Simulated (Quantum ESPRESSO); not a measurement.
# Ca3Os (I4/mmm) in Quantum ESPRESSO: real-space fields with WC+D2

Aim: the real-space fields of Ca3Os with WC+D2.

Program: Quantum ESPRESSO 7.5. These are calculated values, not measurements. Logs are shortened: lines on timing, memory, paths and dates and some standing lists are left out, and cuts for length are marked.

## (1) Starting point

It takes space group I4/mmm (No. 139, tetragonal). Conventional cell: a = 4.416 Å, b = 4.416 Å, c = 9.527 Å, α = 90.00°, β = 90.00°, γ = 90.00°. Ca (site symmetry -4m2) has 8 Ca at 3.12 to 3.25 Å and 4 Os at 3.25 Å as nearest neighbours. Ca (site symmetry 4/mmm) has 4 Os at 3.12 Å and 8 Ca at 3.25 Å as nearest neighbours. Os (site symmetry 4/mmm) is surrounded by 12 Ca at 3.12 to 3.25 Å.

The cell was built by a generator and needn't be a form met in nature.

## (2) Real-space fields, WC+D2

pw.in

```
&CONTROL
  calculation = 'scf'
  prefix = 'pwscf'
  outdir = './tmp'
  pseudo_dir = './pseudo'
  tprnfor = .true.
  tstress = .true.
  disk_io = 'low'
/
&SYSTEM
  ibrav = 0
  nat = 4
  ntyp = 2
  ecutwfc = 74
  nbnd = 32
  input_dft = 'wc'
  occupations = 'smearing'
  smearing = 'mv'
  degauss = 0.01469973
  vdw_corr = 'grimme-d2'
/
&ELECTRONS
  conv_thr = 8d-10
  electron_maxstep = 120
  mixing_beta = 0.5
/
ATOMIC_SPECIES
Ca    40.0780 Ca.upf
Os   190.2300 Os.upf
CELL_PARAMETERS angstrom
  -2.2080374000    2.2080374000    4.7634464100
   2.2080374000   -2.2080374000    4.7634464100
   2.2080374000    2.2080374000   -4.7634464100
ATOMIC_POSITIONS angstrom
Ca     0.0000000000    2.2080374000    2.3817232050
Ca     2.2080374000    0.0000000000    2.3817232050
Ca     0.0000000000    0.0000000000    4.7634464100
Os     0.0000000000    0.0000000000    0.0000000000
K_POINTS automatic
9 9 9 0 0 0
```

pp_density.in

```
&INPUTPP
  prefix = 'pwscf'
  outdir = './tmp'
  filplot = 'density.dat'
  plot_num = 0
/
&PLOT
  nfile = 1
  filepp(1) = 'density.dat'
  iflag = 3
  output_format = 6
  fileout = 'density.cube'
/
```

pp_potential.in

```
&INPUTPP
  prefix = 'pwscf'
  outdir = './tmp'
  filplot = 'potential.dat'
  plot_num = 11
/
&PLOT
  nfile = 1
  filepp(1) = 'potential.dat'
  iflag = 3
  output_format = 6
  fileout = 'potential.cube'
/
```

pp_elf.in

```
&INPUTPP
  prefix = 'pwscf'
  outdir = './tmp'
  filplot = 'elf.dat'
  plot_num = 8
/
&PLOT
  nfile = 1
  filepp(1) = 'elf.dat'
  iflag = 3
  output_format = 6
  fileout = 'elf.cube'
/
```

pp_potential_ks.in

```
&INPUTPP
  prefix = 'pwscf'
  outdir = './tmp'
  filplot = 'potential_ks.dat'
  plot_num = 1
/
&PLOT
  nfile = 1
  filepp(1) = 'potential_ks.dat'
  iflag = 3
  output_format = 6
  fileout = 'potential_ks.cube'
/
```

Potentials or basis: PseudoDojo 0.4 SR PBE stringent.

Started as:

```
$ OMP_NUM_THREADS=1 pw.x -in pw.in > pw.out
$ OMP_NUM_THREADS=1 pp.x -in pp_density.in > pp_density.out
$ OMP_NUM_THREADS=1 pp.x -in pp_potential.in > pp_potential.out
$ OMP_NUM_THREADS=1 pp.x -in pp_elf.in > pp_elf.out
$ OMP_NUM_THREADS=1 pp.x -in pp_potential_ks.in > pp_potential_ks.out
```

pw.out:

```text
This program is part of the open-source Quantum ESPRESSO suite
     for quantum simulation of materials; please cite
         "P. Giannozzi et al., J. Phys.:Condens. Matter 21 395502 (2009);
         "P. Giannozzi et al., J. Phys.:Condens. Matter 29 465901 (2017);
         "P. Giannozzi et al., J. Chem. Phys. 152 154105 (2020);
     in publications or presentations arising from this work. More details at

     IMPORTANT: XC functional enforced from input :
     Exchange-correlation= WC
                           (   1   4  11   4   0   0   0)
     Any further DFT definition will be discarded
     Please, verify this is what you really want

     Message from routine setup:
     using ibrav=0 with symmetry is DISCOURAGED, use correct ibrav instead

     G-vector sticks info
     --------------------
     sticks:   dense  smooth     PW     G-vecs:    dense   smooth      PW
     Sum        2517    2517    731                53949    53949    8595

     Using Slab Decomposition

     bravais-lattice index     =            0
     lattice parameter (alat)  =      10.7634  a.u.
     unit-cell volume          =     626.8891 (a.u.)^3
     number of atoms/cell      =            4
     number of atomic types    =            2
     number of electrons       =        46.00
     number of Kohn-Sham states=           32
     kinetic-energy cutoff     =      74.0000  Ry
     charge density cutoff     =     296.0000  Ry
     scf convergence threshold =      8.0E-10
     mixing beta               =       0.5000
     number of iterations used =            8  plain     mixing
     Exchange-correlation= WC
                           (   1   4  11   4   0   0   0)

     celldm(1)=  10.763360  celldm(2)=   0.000000  celldm(3)=   0.000000
     celldm(4)=   0.000000  celldm(5)=   0.000000  celldm(6)=   0.000000

     crystal axes: (cart. coord. in units of alat)
               a(1) = (  -0.387666   0.387666   0.836320 )
               a(2) = (   0.387666  -0.387666   0.836320 )
               a(3) = (   0.387666   0.387666  -0.836320 )

     reciprocal axes: (cart. coord. in units 2 pi/alat)
               b(1) = ( -0.000000  1.289771  0.597858 )
               b(2) = (  1.289771 -0.000000  0.597858 )
               b(3) = (  1.289771  1.289771  0.000000 )

     PseudoPot. # 1 for Ca read from file:
     Ca.upf
     Pseudo is Norm-conserving + core correction, Zval = 10.0
     Generated using ONCVPSP code by D. R. Hamann
     Using radial grid of 1766 points,  6 beta functions with:
                l(1) =   0
                l(2) =   0
                l(3) =   1
                l(4) =   1
                l(5) =   2
                l(6) =   2

     PseudoPot. # 2 for Os read from file:
     Os.upf
     Pseudo is Norm-conserving + core correction, Zval = 16.0
     Generated using ONCVPSP code by D. R. Hamann
     Using radial grid of 1344 points,  8 beta functions with:
                l(1) =   0
                l(2) =   0
                l(3) =   1
                l(4) =   1
                l(5) =   2
                l(6) =   2
                l(7) =   3
                l(8) =   3

     atomic species   valence    mass     pseudopotential
     Ca               10.00    40.07800     Ca( 1.00)
     Os               16.00   190.23000     Os( 1.00)

     16 Sym. Ops., with inversion, found

   Cartesian axes

     site n.     atom                  positions (alat units)
         1        Ca     tau(   1) = (   0.0000000   0.3876658   0.4181598  )
         2        Ca     tau(   2) = (   0.3876658   0.0000000   0.4181598  )
         3        Ca     tau(   3) = (   0.0000000   0.0000000   0.8363196  )
         4        Os     tau(   4) = (   0.0000000   0.0000000   0.0000000  )

     -------------------------------------------------
     Parameters for Dispersion (Grimme-D2) Correction:
     -------------------------------------------------
       atom      VdW radius       C_6

        Ca         2.785        374.666
        Os         3.349       2818.308

     number of k points=    75  Marzari-Vanderbilt smearing, width (Ry)=  0.0147
                       cart. coord. in units 2pi/alat
        k(    1) = (   0.0000000   0.0000000   0.0000000), wk =   0.0027435
        k(    2) = (   0.1433079   0.1433079   0.0000000), wk =   0.0109739
        k(    3) = (   0.2866158   0.2866158   0.0000000), wk =   0.0109739
        k(    4) = (   0.4299236   0.4299236   0.0000000), wk =   0.0109739
        k(    5) = (   0.5732315   0.5732315   0.0000000), wk =   0.0109739
        k(    6) = (   0.1433079  -0.0000000   0.0664286), wk =   0.0219479
[... 67 lines left out ...]
        k(   74) = (   0.0000000   0.0000000   0.5314289), wk =   0.0054870
        k(   75) = (  -0.0000000   1.1464630  -0.0000000), wk =   0.0109739

     Dense  grid:    53949 G-vectors     FFT dimensions: (  60,  60,  60)

     Initial potential from superposition of free atoms

     starting charge      45.9850, renormalised to      46.0000
     Starting wfcs are   25 randomized atomic wfcs +    7 random wfcs

     Self-consistent Calculation

     iteration #  1     ecut=    74.00 Ry     beta= 0.50
     Davidson diagonalization with overlap
     ethr =  1.00E-02,  avg # of iterations =  8.3

     Threshold (ethr) on eigenvalues was too large:
     Diagonalizing with lowered threshold

     Davidson diagonalization with overlap
     ethr =  5.83E-04,  avg # of iterations =  3.1

     total energy              =    -434.17544721 Ry
     estimated scf accuracy    <       0.25417502 Ry

     iteration #  2     ecut=    74.00 Ry     beta= 0.50
     Davidson diagonalization with overlap
     ethr =  5.53E-04,  avg # of iterations =  6.5
[... 70 lines left out ...]
     total energy              =    -434.31267810 Ry
     estimated scf accuracy    <          1.2E-09 Ry

     iteration # 11     ecut=    74.00 Ry     beta= 0.50
     Davidson diagonalization with overlap
     ethr =  2.57E-12,  avg # of iterations =  2.3

     End of self-consistent calculation

          k = 0.0000 0.0000 0.0000 (  6749 PWs)   bands (ev):

   -73.7111 -33.1446 -33.0608 -33.0608 -29.7773 -29.6094 -29.4620 -11.1074
   -11.1074 -11.0929 -10.6392 -10.6203 -10.6203 -10.4667 -10.4254 -10.4254
     5.6379   8.8092   9.2752   9.6382  10.0615  10.0615  10.5079  12.0969
    12.2192  12.2192  12.7851  13.2300  13.8236  13.8236  15.2630  15.2899

          k = 0.1433 0.1433 0.0000 (  6748 PWs)   bands (ev):

   -73.7111 -33.1446 -33.0612 -33.0610 -29.7668 -29.6182 -29.4630 -11.1656
   -11.0387 -11.0294 -10.6977 -10.6763 -10.5835 -10.4746 -10.4562 -10.4075
     5.8838   8.9811   9.4150   9.7310   9.9323  10.0998  10.6681  11.3609
    12.3214  12.5590  12.9292  12.9783  13.6808  13.7213  15.0138  15.3940
[... 176 lines left out ...]
          k = 0.5732 0.5732 0.1329 (  6720 PWs)   bands (ev):

   -73.7111 -33.1444 -33.0625 -33.0622 -29.6861 -29.6811 -29.4763 -11.3191
   -11.1937 -10.8648 -10.7634 -10.6383 -10.5152 -10.4986 -10.4795 -10.3512
     8.1635   8.9753   9.0457   9.6504  10.1697  10.5513  10.7862  11.6840
    11.9092  11.9311  12.2959  12.8603  12.9165  13.8119  14.3396  14.9725

          k =-0.0000-0.0000 0.1329 (  6745 PWs)   bands (ev):

   -73.7111 -33.1447 -33.0608 -33.0608 -29.7753 -29.6095 -29.4639 -11.1122
   -11.1122 -11.0757 -10.6379 -10.6130 -10.6130 -10.4875 -10.4273 -10.4273
     5.7430   8.8094   9.2130   9.6638   9.9825   9.9825  10.2046  12.2175
    12.3596  12.3596  12.7314  13.2549  13.8927  13.8927  14.9503  15.2615

          k = 0.4299 0.2866 0.1993 (  6751 PWs)   bands (ev):

   -73.7111 -33.1446 -33.0624 -33.0614 -29.7191 -29.6554 -29.4706 -11.2284
   -10.9969 -10.8685 -10.8015 -10.7444 -10.5909 -10.5445 -10.4454 -10.3821
     7.2032   9.3522   9.5166   9.6291   9.9401  10.1175  10.4407  11.3565
    12.1410  12.2350  12.5141  12.9689  13.5154  13.7692  14.4068  14.9745
[... 29 lines left out ...]
          k = 0.7165 0.4299 0.2657 (  6725 PWs)   bands (ev):

   -73.7111 -33.1445 -33.0626 -33.0620 -29.6912 -29.6774 -29.4753 -11.2728
   -11.1590 -10.8465 -10.7881 -10.6422 -10.5795 -10.5247 -10.4122 -10.3966
     8.0221   9.0139   9.3191   9.4470  10.0683  10.4867  10.8281  11.5217
    11.6858  11.8950  12.3432  13.0243  13.1252  14.0592  14.1218  14.9867

          k =-0.0000-0.2866 0.2657 (  6757 PWs)   bands (ev):

   -73.7111 -33.1449 -33.0619 -33.0607 -29.7507 -29.6272 -29.4693 -11.1057
   -11.0625 -10.9810 -10.6882 -10.6555 -10.6545 -10.5520 -10.4411 -10.4130
     6.4960   9.1046   9.2786   9.6775   9.8808   9.9158   9.9290  11.8811
    12.1011  12.5720  12.6740  13.0227  13.9385  14.1091  14.7077  15.4848

          k = 0.1433-0.1433 0.2657 (  6745 PWs)   bands (ev):

   -73.7111 -33.1449 -33.0612 -33.0610 -29.7604 -29.6183 -29.4692 -11.1503
   -11.0559 -11.0052 -10.6705 -10.6611 -10.5743 -10.5590 -10.4357 -10.4208
     6.2739   8.9523   9.1879   9.6778   9.7901   9.8164   9.9355  11.9792
    12.2597  12.6386  12.6862  13.4340  13.8645  14.0532  14.6951  15.4371
[... 127 lines left out ...]
          k = 0.0000 0.0000 0.2657 (  6761 PWs)   bands (ev):

   -73.7111 -33.1450 -33.0608 -33.0608 -29.7702 -29.6095 -29.4688 -11.1239
   -11.1239 -11.0259 -10.6344 -10.5946 -10.5946 -10.5468 -10.4323 -10.4323
     6.0456   8.7774   9.0637   9.6665   9.7322   9.8111   9.8111  12.0043
    12.5929  12.7082  12.7082  13.5796  14.0792  14.0793  14.7957  15.3555

          k =-0.0000-0.1433 0.3321 (  6748 PWs)   bands (ev):

   -73.7111 -33.1451 -33.0611 -33.0608 -29.7622 -29.6141 -29.4718 -11.1213
   -11.1147 -10.9852 -10.6474 -10.6189 -10.5992 -10.5687 -10.4381 -10.4294
     6.3705   8.8135   9.0426   9.4354   9.7522   9.7547   9.8174  11.7960
    12.5270  12.7034  12.8843  13.5523  14.1363  14.1939  14.7090  15.5253

          k = 0.0000-0.2866 0.3986 (  6744 PWs)   bands (ev):

   -73.7111 -33.1451 -33.0619 -33.0607 -29.7457 -29.6274 -29.4739 -11.0897
   -11.0751 -10.9509 -10.7102 -10.6598 -10.6366 -10.5692 -10.4449 -10.4192
     6.9120   8.9465   9.0955   9.3246   9.7697   9.8089   9.9634  11.5614
    12.4634  12.4844  12.9763  13.0008  14.0831  14.4223  14.6664  15.5130
[... 57 lines left out ...]
          k = 0.2866 0.8598-0.0000 (  6735 PWs)   bands (ev):

   -73.7111 -33.1449 -33.0624 -33.0615 -29.7128 -29.6558 -29.4764 -11.1699
   -11.0753 -10.8526 -10.7963 -10.7011 -10.6270 -10.5346 -10.4616 -10.3863
     7.9105   8.8590   9.2129   9.5728   9.7938  10.1540  10.4003  11.2986
    11.9486  12.1112  12.3266  13.1136  13.8058  13.8223  14.8491  14.9908

          k =-0.0000-0.0000 0.3986 (  6780 PWs)   bands (ev):

   -73.7111 -33.1453 -33.0608 -33.0608 -29.7642 -29.6097 -29.4746 -11.1365
   -11.1365 -10.9482 -10.6352 -10.6304 -10.5733 -10.5733 -10.4393 -10.4393
     6.4991   8.6149   8.9060   9.2016   9.6489   9.6489   9.8172  11.6478
    12.4297  13.1396  13.1396  13.7711  14.2870  14.2870  14.7277  15.7666

          k = 0.0000-0.1433 0.4650 (  6750 PWs)   bands (ev):

   -73.7111 -33.1453 -33.0611 -33.0608 -29.7571 -29.6142 -29.4767 -11.1278
   -11.1255 -10.9056 -10.7047 -10.6356 -10.5812 -10.5639 -10.4439 -10.4373
     6.8497   8.5421   8.9079   9.0956   9.6269   9.6342   9.8902  11.5174
    12.3706  13.0807  13.3362  13.6189  14.1979  14.2879  14.7490  15.6651
[... 36 lines left out ...]
          k =-0.0000 1.1465-0.0000 (  6778 PWs)   bands (ev):

   -73.7111 -33.1454 -33.0611 -33.0608 -29.7550 -29.6142 -29.4787 -11.1311
   -11.1296 -10.8144 -10.7999 -10.6321 -10.5739 -10.5574 -10.4465 -10.4415
     7.1492   8.2827   8.8568   9.0020   9.5813   9.5901   9.9212  11.4363
    12.3092  13.1926  13.6420  13.7410  14.0574  14.1617  14.8103  15.6191

     the Fermi energy is    10.9160 ev

!    total energy              =    -434.31267810 Ry
     estimated scf accuracy    <          1.9E-11 Ry
     smearing contrib. (-TS)   =       0.00075411 Ry
     internal energy E=F+TS    =    -434.31343221 Ry

     The total energy is F=E-TS. E is the sum of the following terms:
     one-electron contribution =    -144.23591506 Ry
     hartree contribution      =      85.71567687 Ry
     xc contribution           =     -85.07059008 Ry
     ewald contribution        =    -290.52195863 Ry
     Dispersion Correction     =      -0.20064531 Ry

     convergence has been achieved in  11 iterations

     Forces acting on atoms (cartesian axes, Ry/au):

     atom    1 type  1   force =     0.00000000    0.00000000    0.00000000
     atom    2 type  1   force =     0.00000000   -0.00000000    0.00000000
     atom    3 type  1   force =     0.00000000    0.00000000    0.00000000
     atom    4 type  2   force =    -0.00000000    0.00000000   -0.00000000

     Total force =     0.000000     Total SCF correction =     0.000000

     Computing stress (Cartesian axis) and pressure

          total   stress  (Ry/bohr**3)                   (kbar)     P=       13.87
   0.00026945  -0.00000000  -0.00000000           39.64       -0.00       -0.00
  -0.00000000   0.00026945   0.00000000           -0.00       39.64        0.00
  -0.00000000  -0.00000000  -0.00025614           -0.00       -0.00      -37.68

=------------------------------------------------------------------------------=
   JOB DONE.
=------------------------------------------------------------------------------=
```

It took 6.2 min on 1 thread of Intel Xeon Platinum 8488C (Sapphire Rapids), shared host; peak memory 0.37 GiB.

What came out:

```
Free energy            : -5909.1250 eV
Pressure               : 1.4 GPa
Band gap on the k mesh : none (metal or under the smearing width)
```

Caveat: D2 keeps the scale fitted for PBE; the potentials were made for another functional, which shifts forces and pressure; pairwise dispersion overbinds metals, which lowers pressure and volume. Spin-orbit coupling is left out, which matters for the levels of Os.

## (3) For comparison

An earlier run on the cell as given: functional PBE; potentials or basis SSSP 1.3 efficiency PBE; cutoff 748 eV; density cutoff 5987 eV; k mesh 9 × 9 × 9; occupations fermi-dirac, width 0.05 eV; no spin polarisation.

- Pressure: 5.1 GPa
- Band gap on the k mesh: none (metal or under the smearing width)
